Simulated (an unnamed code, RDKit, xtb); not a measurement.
# Isomers of C3H9BrGe, a sample narrowed down

Which of a sample of isomers of C3H9BrGe is the most stable in the gas at 298.15 K, and what are its properties? The sample is small against all isomers, and the most stable one of this formula need not be in it.

Plan: many cheap relaxations first (GFN2-xTB), then density-functional screening, relaxation at PBE-D3(BJ)/def2-SVP, vibrations (at GFN2-xTB) and a final energy. The numbers are computed, not measured.

## (1) Possible bonding patterns

Isomers were taken from a list of plausible structures; this is a sample, not all of them. That gives 4 candidates.

Candidates are built by distance geometry, with a force field where one applies, in up to four conformers (letters a to d).

## (2) Cheap relaxation of all starts

All 11 starts are relaxed the same way. One of them, c445b (taken from a list of plausible isomers, embedded by distance geometry and UFF), in full:

File start.xyz:

```xyz
14
c445b
C     -0.998394    -1.758848    -2.827992
C     -0.513529    -1.707503     0.353803
C      0.505909    -1.725424     1.440322
Br    -1.828705    -3.066542     0.577758
Ge     0.327902    -1.942315    -1.401184
H     -0.508285    -1.878793    -3.772833
H     -1.435291    -0.703754    -2.751695
H     -1.803153    -2.537660    -2.706658
H      1.424341    -0.887379    -1.569997
H      0.928396    -3.332226    -1.445083
H     -1.040941    -0.702800     0.360569
H      1.019820    -2.709750     1.443459
H      1.283460    -0.920419     1.304137
H     -0.003947    -1.582119     2.458513
```

The run is started by

```sh
$ xtb start.xyz --gfn 2 --opt
```

The program printed, shortened:

```text
* xtb version 6.7.1
[...]
          :  # basis functions                  41          :
[...]
          :  # electrons                        32          :
[...]
          :  Hamiltonian                  GFN2-xTB          :
[...]
          :  net charge                          0          :
          :  unpaired electrons                  0          :
[...]
   *** convergence criteria satisfied after 15 iterations ***
[...]
   *** GEOMETRY OPTIMIZATION CONVERGED AFTER 7 ITERATIONS ***
[...]
   *** convergence criteria satisfied after 3 iterations ***
[...]
         ::                     SUMMARY                     ::
         :::::::::::::::::::::::::::::::::::::::::::::::::::::
         :: total energy             -17.004766334465 Eh    ::
         :: gradient norm              0.000707929691 Eh/a0 ::
         :: HOMO-LUMO gap              4.846014587145 eV    ::
         ::.................................................::
         :: SCC energy               -17.167827578738 Eh    ::
         :: -> isotropic ES            0.005113289702 Eh    ::
         :: -> anisotropic ES          0.002166222164 Eh    ::
         :: -> anisotropic XC          0.003281691027 Eh    ::
         :: -> dispersion             -0.009407131622 Eh    ::
         :: repulsion energy           0.163061244273 Eh    ::
         :: add. restraining           0.000000000000 Eh    ::
         :: total charge              -0.000000000000 e     ::
         :::::::::::::::::::::::::::::::::::::::::::::::::::::
[...]
        16        2.0000           -0.3931071             -10.6970 (HOMO)
        17                         -0.2150194              -5.8510 (LUMO)
[...]
     #   Z          covCN         q      C6AA      α(0)
     1   6          3.662    -0.142    23.538     6.960
     2   6          3.695     0.005    20.662     6.503
     3   6          3.831    -0.092    22.223     6.707
     4  35          1.216    -0.206   190.807    22.272
     5  32          3.888     0.134   168.881    23.321
     6   1          0.925     0.051     2.307     2.375
     7   1          0.925     0.055     2.260     2.351
     8   1          0.925     0.068     2.102     2.267
     9   1          0.936    -0.028     3.592     2.963
    10   1          0.937    -0.013     3.287     2.834
    11   1          0.926     0.035     2.522     2.483
    12   1          0.925     0.048     2.349     2.397
    13   1          0.924     0.039     2.461     2.453
    14   1          0.925     0.045     2.381     2.413
[...]
     #   Z sym  total        # sym  WBO       # sym  WBO       # sym  WBO
 ---------------------------------------------------------------------------
     1   6      3.989 --     6      0.967     7      0.964     8      0.962
                             5      0.941
     2   6      3.922 --     3      1.034    11      0.971     4      0.952
                             5      0.821
     3   6      3.995 --     2      1.034    14      0.982    12      0.982
                            13      0.974
     4  35      1.045 --     2      0.952
     5  32      3.616 --     1      0.941    10      0.850     9      0.843
                             2      0.821
     6   1      0.997 --     1      0.967
     7   1      0.997 --     1      0.964
     8   1      0.995 --     1      0.962
     9   1      0.999 --     5      0.843
[...]
molecular dipole:
                 x           y           z       tot (Debye)
 q only:        0.552       0.507      -0.484
   full:        0.780       1.041      -0.450       3.498
molecular quadrupole (traceless):
[...]
          | TOTAL ENERGY              -17.004766334465 Eh   |
          | GRADIENT NORM               0.000707929691 Eh/α |
          | HOMO-LUMO GAP               4.846014587145 eV   |
           -------------------------------------------------
[...]
```

## (3) The minima found

11 of the 11 relaxations converged. 11 distinct structures remain:

```tsv
label	start	SMILES after	spin	energy (kcal/mol)
c543a	drawn	C[CH2][Ge@H]([CH3])[Br]	singlet	0.0
c543b	drawn	C[CH2][Ge@H]([CH3])[Br]	singlet	0.0
c491c	drawn	C[C@H]([GeH3])CBr	singlet	33.9
c491b	drawn	C[C@H]([GeH3])CBr	singlet	34.0
c491a	drawn	C[C@H]([GeH3])CBr	singlet	34.7
c438c	drawn	[CH3][GeH2][CH2]CBr	singlet	37.0
c445b	drawn	[CH3][GeH2][C@H](C)Br	singlet	37.2
c445a	drawn	[CH3][GeH2][C@H](C)Br	singlet	37.2
c438d	drawn	[CH3][GeH2][CH2]CBr	singlet	37.3
c438b	drawn	[CH3][GeH2][CH2]CBr	singlet	37.7
c438a	drawn	[CH3][GeH2][CH2]CBr	singlet	37.7
```

## (4) Screening with a density functional

A choice of the minima (the low ones first, few conformers of a pattern, up to a cap) and the lowest that fell apart get a single point at r2SCAN-D4/def2-SVP on the tight-binding geometry, and one at HF/STO-3G for comparison. The lowest singlets are also tried as triplets at the same geometry (label ending in t). The first, c543a:

File input.yaml:

```yaml
crystal:
  periodic: [false, false, false]
  atoms:
    - {symbol: C, position_ang: [0.752880, -0.362131, 1.940584]}
    - {symbol: C, position_ang: [0.653746, -0.693386, 0.457917]}
    - {symbol: C, position_ang: [-2.011049, 1.313360, 0.043657]}
    - {symbol: Br, position_ang: [-2.539150, -1.975627, 0.859818]}
    - {symbol: Ge, position_ang: [-1.201866, -0.471222, -0.251724]}
    - {symbol: H, position_ang: [0.464428, 0.671717, 2.127307]}
    - {symbol: H, position_ang: [0.100671, -1.011026, 2.524875]}
    - {symbol: H, position_ang: [1.772826, -0.498537, 2.296246]}
    - {symbol: H, position_ang: [1.315843, -0.046289, -0.118305]}
    - {symbol: H, position_ang: [0.977013, -1.721420, 0.283034]}
    - {symbol: H, position_ang: [-1.312369, -0.906191, -1.713865]}
    - {symbol: H, position_ang: [-3.022900, 1.349517, -0.353032]}
    - {symbol: H, position_ang: [-1.421407, 2.083727, -0.444377]}
    - {symbol: H, position_ang: [-2.055578, 1.533342, 1.108343]}
basis:
  gaussian:
    orbitals: def2-SVP
hamiltonian:
  xc: {name: r2SCAN}
  dispersion: d4
scf:
  lower_state_search: "off"
```

The run is started by

```sh
$ dft run input.yaml --threads 4 --pin off --max-ram 7830MiB --events-out events.jsonl --progress --plain --runs-dir runs
```

The program printed, shortened:

```text
Warning: RAYON_NUM_THREADS=4 ignored (pool sized by the plan → 4); use --threads N
Functional definition: r2SCAN
  name "r2SCAN"
[...]
1692 factors; their error is unknown
[...]
mean field -129803.75110313 eV, -4770.1998688974 hartree, gradient 2.5e-6 eV, S^2 0.000000; 0 other end points of the search recorded, 0 dependent functions left out
reference -129803.75111410 eV, -4770.1998693006 hartree; 47, 47 occupied and 104, 104 virtual orbitals, 1692 factors
Total energy: -129803.83472445 eV, -4770.2029419243 hartree
Checks for a lower state left out: stability, starts, cluster_reference, orbital_swaps, neighbouring_geometries, increment
```

Run time: 2.1 s. Hardware: 4 threads of Arm Neoverse V1, shared host; peak memory 0.23 GiB.

Relative energies in kcal/mol, each column from its lowest structure that stays in one piece:

```tsv
label	SMILES	spin	GFN2-xTB	HF/STO-3G	r2SCAN-D4/def2-SVP
c543b	C[CH2][Ge@H]([CH3])[Br]	singlet	0.0	0.0	0.0
c543a	C[CH2][Ge@H]([CH3])[Br]	singlet	0.0	0.1	0.0
c491c	C[C@H]([GeH3])CBr	singlet	33.9	43.2	42.1
c491b	C[C@H]([GeH3])CBr	singlet	34.0	43.2	42.7
c543bt	C[CH2][Ge@H]([CH3])[Br]	triplet	–	–	144.1
c491ct	C[C@H]([GeH3])CBr	triplet	–	–	175.1
```

## (5) Third filter: density-functional geometries

3 candidates are relaxed at PBE-D3(BJ)/def2-SVP (chosen among the lowest in one piece, one conformer a pattern, with other spins of them). The first, c543b:

File input.yaml:

```yaml
crystal:
  periodic: [false, false, false]
  atoms:
    - {symbol: C, position_ang: [0.299231, -0.162175, 0.196848]}
    - {symbol: C, position_ang: [-0.700626, -0.522006, -0.893754]}
    - {symbol: C, position_ang: [-1.299516, -0.489877, -4.208636]}
    - {symbol: Br, position_ang: [1.866903, -1.240394, -3.096890]}
    - {symbol: Ge, position_ang: [-0.061985, -0.043005, -2.724721]}
    - {symbol: H, position_ang: [1.240821, -0.689375, 0.046357]}
    - {symbol: H, position_ang: [0.504156, 0.908007, 0.192836]}
    - {symbol: H, position_ang: [-0.089936, -0.432645, 1.176823]}
    - {symbol: H, position_ang: [-1.647056, -0.008623, -0.718541]}
    - {symbol: H, position_ang: [-0.908394, -1.594240, -0.871111]}
    - {symbol: H, position_ang: [0.409588, 1.408311, -2.800812]}
    - {symbol: H, position_ang: [-1.539902, -1.551008, -4.192391]}
    - {symbol: H, position_ang: [-2.222701, 0.074538, -4.116261]}
    - {symbol: H, position_ang: [-0.847663, -0.257178, -5.170175]}
basis:
  gaussian: {orbitals: def2-SVP}
scf: {lower_state_search: "off"}
hamiltonian: {xc: pbe, dispersion: d3bj}
relax: {f_tol: 0.006}
```

The run is started by

```sh
$ dft run input.yaml --threads 4 --pin off --max-ram 7830MiB --events-out events.jsonl --progress --plain --runs-dir runs
```

The program printed, shortened:

```text
Warning: RAYON_NUM_THREADS=4 ignored (pool sized by the plan → 4); use --threads N
[...]
Functional definition: PBE
  name "PBE"
[...]
1692 factors; their error is unknown
[...]
mean field -129782.15077652 eV, -4769.4060715357 hartree, gradient 3.8e-6 eV, S^2 0.000000; 0 other end points of the search recorded, 0 dependent functions left out
[...]
reference -129782.15081695 eV, -4769.4060730215 hartree; 47, 47 occupied and 104, 104 virtual orbitals, 1692 factors
relax step   1: F+E_penalty+E_count = -129782.48328074 eV  Δ(F+E_penalty+E_count) = +0.000e0 eV  max|allowed force component| = 8.609e-1 eV/Å  Δτ_max = 0.0000 Å  (19 SCF iters, accepted)
[...]
relax step   3: F+E_penalty+E_count = -129782.58879569 eV  Δ(F+E_penalty+E_count) = -9.542e-3 eV  max|allowed force component| = 4.716e-2 eV/Å  Δτ_max = 0.0323 Å  (21 SCF iters, accepted)
[...]
Atom 5 at     1.249503    -0.727360     0.028492 Å, force    -0.001375     0.000448    -0.001093 eV/Å
Atom 6 at     0.534994     0.896681     0.240575 Å, force     0.000108    -0.001651    -0.000487 eV/Å
Atom 7 at    -0.105092    -0.486841     1.175480 Å, force    -0.000482     0.000648    -0.000460 eV/Å
Atom 8 at    -1.654517     0.066631    -0.796911 Å, force     0.001273     0.000458     0.001254 eV/Å
Atom 9 at    -0.960554    -1.565994    -0.967418 Å, force     0.000533     0.002552     0.000771 eV/Å
Atom 10 at     0.370183     1.480405    -2.821969 Å, force     0.000992    -0.000460     0.000506 eV/Å
Atom 11 at    -1.521179    -1.593637    -4.106576 Å, force     0.000806     0.000238     0.000088 eV/Å
Atom 12 at    -2.238774     0.061403    -4.051106 Å, force     0.000245    -0.001009    -0.000652 eV/Å
Atom 13 at    -0.854393    -0.288214    -5.152595 Å, force     0.001092    -0.000250     0.001280 eV/Å
Dipole moment:    -0.519209     0.137458     0.107038 e Å
Checks for a lower state left out: stability, starts, cluster_reference, orbital_swaps, neighbouring_geometries, increment
```

Wall time 14 s (4 threads of Arm Neoverse V1, shared host); peak memory 0.23 GiB.

Energy change by step (eV): 0.0000, -0.0960, -0.1055, -0.1063, -0.1065, -0.1065, -0.1066, -0.1067, -0.1067, -0.1068.

After the run. Bond lengths: C1–C2 1.529 Å, C2–Ge5 1.970 Å, C3–Ge5 1.960 Å, Br4–Ge5 2.354 Å, C1–H6 1.109 Å, C1–H7 1.110 Å, C1–H8 1.110 Å, C2–H9 1.112 Å, C2–H10 1.110 Å, Ge5–H11 1.556 Å, C3–H12 1.107 Å, C3–H13 1.109 Å, C3–H14 1.106 Å. Some angles: C1–C2–Ge5 114.0°, C2–Ge5–C3 113.2°, C2–Ge5–Br4 106.7°, C3–Ge5–Br4 107.3°, C1–C2–H9 111.6°, C1–C2–H10 111.4°, Ge5–C2–H9 106.2°, Ge5–C2–H10 106.5°, C2–C1–H6 111.1°, C2–C1–H7 111.7°.

## (6) Ranking at PBE-D3(BJ)/def2-SVP

```tsv
label	spin	r2SCAN-D4/def2-SVP (kcal/mol)	PBE-D3(BJ)/def2-SVP, relaxed (kcal/mol)	time
c543b	singlet	0.0	0.0	14 s
c491c	singlet	42.1	39.3	15 s
c543bt	triplet	144.1	83.5	2.3 min
```

c543b: Bond lengths: C1–C2 1.529 Å, C2–Ge5 1.970 Å, C3–Ge5 1.960 Å, Br4–Ge5 2.354 Å, C1–H6 1.109 Å, C1–H7 1.110 Å, C1–H8 1.110 Å, C2–H9 1.112 Å, C2–H10 1.110 Å, Ge5–H11 1.556 Å, C3–H12 1.107 Å, C3–H13 1.109 Å, C3–H14 1.106 Å. Some angles: C1–C2–Ge5 114.0°, C2–Ge5–C3 113.2°, C2–Ge5–Br4 106.7°, C3–Ge5–Br4 107.3°, C1–C2–H9 111.6°, C1–C2–H10 111.4°, Ge5–C2–H9 106.2°, Ge5–C2–H10 106.5°, C2–C1–H6 111.1°, C2–C1–H7 111.7°.

c491c: Bond lengths: C1–C2 1.532 Å, C2–C3 1.522 Å, C3–Br4 1.979 Å, C2–Ge5 1.998 Å, C1–H6 1.109 Å, C1–H7 1.111 Å, C1–H8 1.109 Å, C2–H9 1.115 Å, Ge5–H10 1.555 Å, Ge5–H11 1.548 Å, Ge5–H12 1.552 Å, C3–H13 1.106 Å, C3–H14 1.109 Å. Some angles: C1–C2–C3 113.6°, C1–C2–Ge5 111.3°, C3–C2–Ge5 112.8°, C2–C3–Br4 113.3°, C1–C2–H9 109.1°, C3–C2–H9 105.2°, Ge5–C2–H9 104.2°, C2–C1–H6 110.8°, C2–C1–H7 111.2°, C2–C1–H8 111.7°.

c543bt: Bond lengths: C1–C2 1.494 Å, C2–Ge5 2.325 Å, C3–Ge5 1.988 Å, Br4–Ge5 2.635 Å, C1–H6 1.107 Å, C1–H7 1.108 Å, C1–H8 1.117 Å, C2–H9 1.108 Å, C2–H10 1.101 Å, Ge5–H11 1.630 Å, C3–H12 1.106 Å, C3–H13 1.109 Å, C3–H14 1.109 Å. Some angles: C1–C2–Ge5 110.3°, C2–Ge5–C3 100.9°, C2–Ge5–Br4 76.8°, C3–Ge5–Br4 102.2°, C1–C2–H9 117.0°, C1–C2–H10 116.9°, Ge5–C2–H9 87.1°, Ge5–C2–H10 108.0°, C2–C1–H6 111.5°, C2–C1–H7 112.6°.

## (7) Vibrations and thermal terms

The lowest few in one piece go on as finalists. In this search the thermal terms come from GFN2-xTB at its own nearest minimum. The first, c543b:

File start.xyz:

```xyz
14
c543b
C      0.294775    -0.185230     0.185302
C     -0.699816    -0.487010    -0.936765
C     -1.295993    -0.511349    -4.162920
Br     1.931622    -1.243173    -3.078988
Ge    -0.047838    -0.015982    -2.735030
H      1.249503    -0.727360     0.028492
H      0.534994     0.896681     0.240575
H     -0.105092    -0.486841     1.175480
H     -1.654517     0.066631    -0.796911
H     -0.960554    -1.565994    -0.967418
H      0.370183     1.480405    -2.821969
H     -1.521179    -1.593637    -4.106576
H     -2.238774     0.061403    -4.051106
H     -0.854393    -0.288214    -5.152595
```

The run is started by

```sh
$ xtb start.xyz --gfn 2 --ohess tight
```

The program printed, shortened:

```text
* xtb version 6.7.1
[...]
          :  # basis functions                  41          :
[...]
          :  # electrons                        32          :
[...]
          :  Hamiltonian                  GFN2-xTB          :
[...]
          :  net charge                          0          :
          :  unpaired electrons                  0          :
[...]
   *** convergence criteria satisfied after 15 iterations ***
[...]
   *** GEOMETRY OPTIMIZATION CONVERGED AFTER 9 ITERATIONS ***
[...]
   *** convergence criteria satisfied after 3 iterations ***
[...]
         ::                     SUMMARY                     ::
         :::::::::::::::::::::::::::::::::::::::::::::::::::::
         :: total energy             -17.063974295833 Eh    ::
         :: gradient norm              0.000508753156 Eh/a0 ::
         :: HOMO-LUMO gap              6.422992673606 eV    ::
         ::.................................................::
         :: SCC energy               -17.234253621644 Eh    ::
         :: -> isotropic ES            0.001756161680 Eh    ::
         :: -> anisotropic ES          0.001170515143 Eh    ::
         :: -> anisotropic XC         -0.005827434302 Eh    ::
         :: -> dispersion             -0.009171704127 Eh    ::
         :: repulsion energy           0.170279325810 Eh    ::
         :: add. restraining           0.000000000000 Eh    ::
         :: total charge               0.000000000000 e     ::
         :::::::::::::::::::::::::::::::::::::::::::::::::::::
[...]
        16        2.0000           -0.4077528             -11.0955 (HOMO)
        17                         -0.1717121              -4.6725 (LUMO)
[...]
molecular dipole:
                 x           y           z       tot (Debye)
 q only:       -0.788       0.242       0.173
   full:       -2.106       0.857       0.412       5.875
molecular quadrupole (traceless):
[...]
          | TOTAL ENERGY              -17.063974295892 Eh   |
          | TOTAL ENTHALPY            -16.946199764880 Eh   |
          | TOTAL FREE ENERGY         -16.991697256623 Eh   |
          | GRADIENT NORM               0.000508529972 Eh/α |
[...]
```

## (8) Zero-point energy and free-energy terms

As xtb prints them, at 298.15 K, with its own treatment of low modes:

```tsv
label	SMILES	spin	lowest mode (cm⁻¹)	zero-point (kcal/mol)	G − E (kcal/mol)
c543b	C[CH2][Ge@H]([CH3])[Br]	singlet	45	67.6	45.4
c491c	C[C@H]([GeH3])CBr	singlet	71	65.8	44.5
c543bt	C[CH2][Ge@H]([CH3])[Br]	triplet	26i	63.5	40.8
```

c543bt keeps an imaginary mode, a small one that points to a nearly free motion; the harmonic terms are rough for it.

## (9) Energies at the top level

Each finalist gets a single point at CCSD(T)/def2-SVP + MP2/def2-TZVPP - MP2/def2-SVP.

c543b, CCSD(T)/def2-SVP:

File input.yaml:

```yaml
crystal:
  periodic: [false, false, false]
  atoms:
    - {symbol: C, position_ang: [0.294775, -0.185230, 0.185302]}
    - {symbol: C, position_ang: [-0.699816, -0.487010, -0.936765]}
    - {symbol: C, position_ang: [-1.295993, -0.511349, -4.162920]}
    - {symbol: Br, position_ang: [1.931622, -1.243173, -3.078988]}
    - {symbol: Ge, position_ang: [-0.047838, -0.015982, -2.735030]}
    - {symbol: H, position_ang: [1.249503, -0.727360, 0.028492]}
    - {symbol: H, position_ang: [0.534994, 0.896681, 0.240575]}
    - {symbol: H, position_ang: [-0.105092, -0.486841, 1.175480]}
    - {symbol: H, position_ang: [-1.654517, 0.066631, -0.796911]}
    - {symbol: H, position_ang: [-0.960554, -1.565994, -0.967418]}
    - {symbol: H, position_ang: [0.370183, 1.480405, -2.821969]}
    - {symbol: H, position_ang: [-1.521179, -1.593637, -4.106576]}
    - {symbol: H, position_ang: [-2.238774, 0.061403, -4.051106]}
    - {symbol: H, position_ang: [-0.854393, -0.288214, -5.152595]}
basis:
  gaussian:
    orbitals: def2-SVP
correlation:
  method: ccsd_t
  frozen_orbitals: {H: 0, Ge: 9, Br: 9, C: 1}
```

The run is started by

```sh
$ dft run input.yaml --threads 4 --pin off --max-ram 7830MiB --events-out events.jsonl --progress --plain --runs-dir runs
```

The program printed, shortened:

```text
Warning: RAYON_NUM_THREADS=4 ignored (pool sized by the plan → 4); use --threads N
Functional definition: HF
  name "HF"
[...]
1528 factors; integrals over basis functions are off by at most 1.3e-3 eV
[...]
mean field -129690.11169213 eV, -4766.0236975706 hartree, gradient 3.2e-6 eV, S^2 0.000000; 0 other end points of the search recorded, 0 dependent functions left out
21 core orbitals not correlated: weight in the atoms' cores, before any rotation towards them, 1.000 or more for the frozen orbitals, at most 0.000 for the correlated occupied ones
reference -129690.11169213 eV, -4766.0236975706 hartree; 26, 26 occupied and 104, 104 virtual orbitals, 1528 factors
second order -24.47749006 eV of doubles, -0.00000000 eV of singles
cycle   1  -25.02897353 eV  change   -5.5e-1 eV  update   9.8e-2
[...]
cycle   7  -25.76204549 eV  change    8.5e-7 eV  update   5.7e-5
perturbative correction -0.71669121 eV, -0.0263379163 hartree
Total energy: -129716.59042883 eV, -4766.9967731967 hartree
```

It took 39 s on 4 threads of Arm Neoverse V1, shared host; peak memory 1.4 GiB.

[end of part 1 of 2]
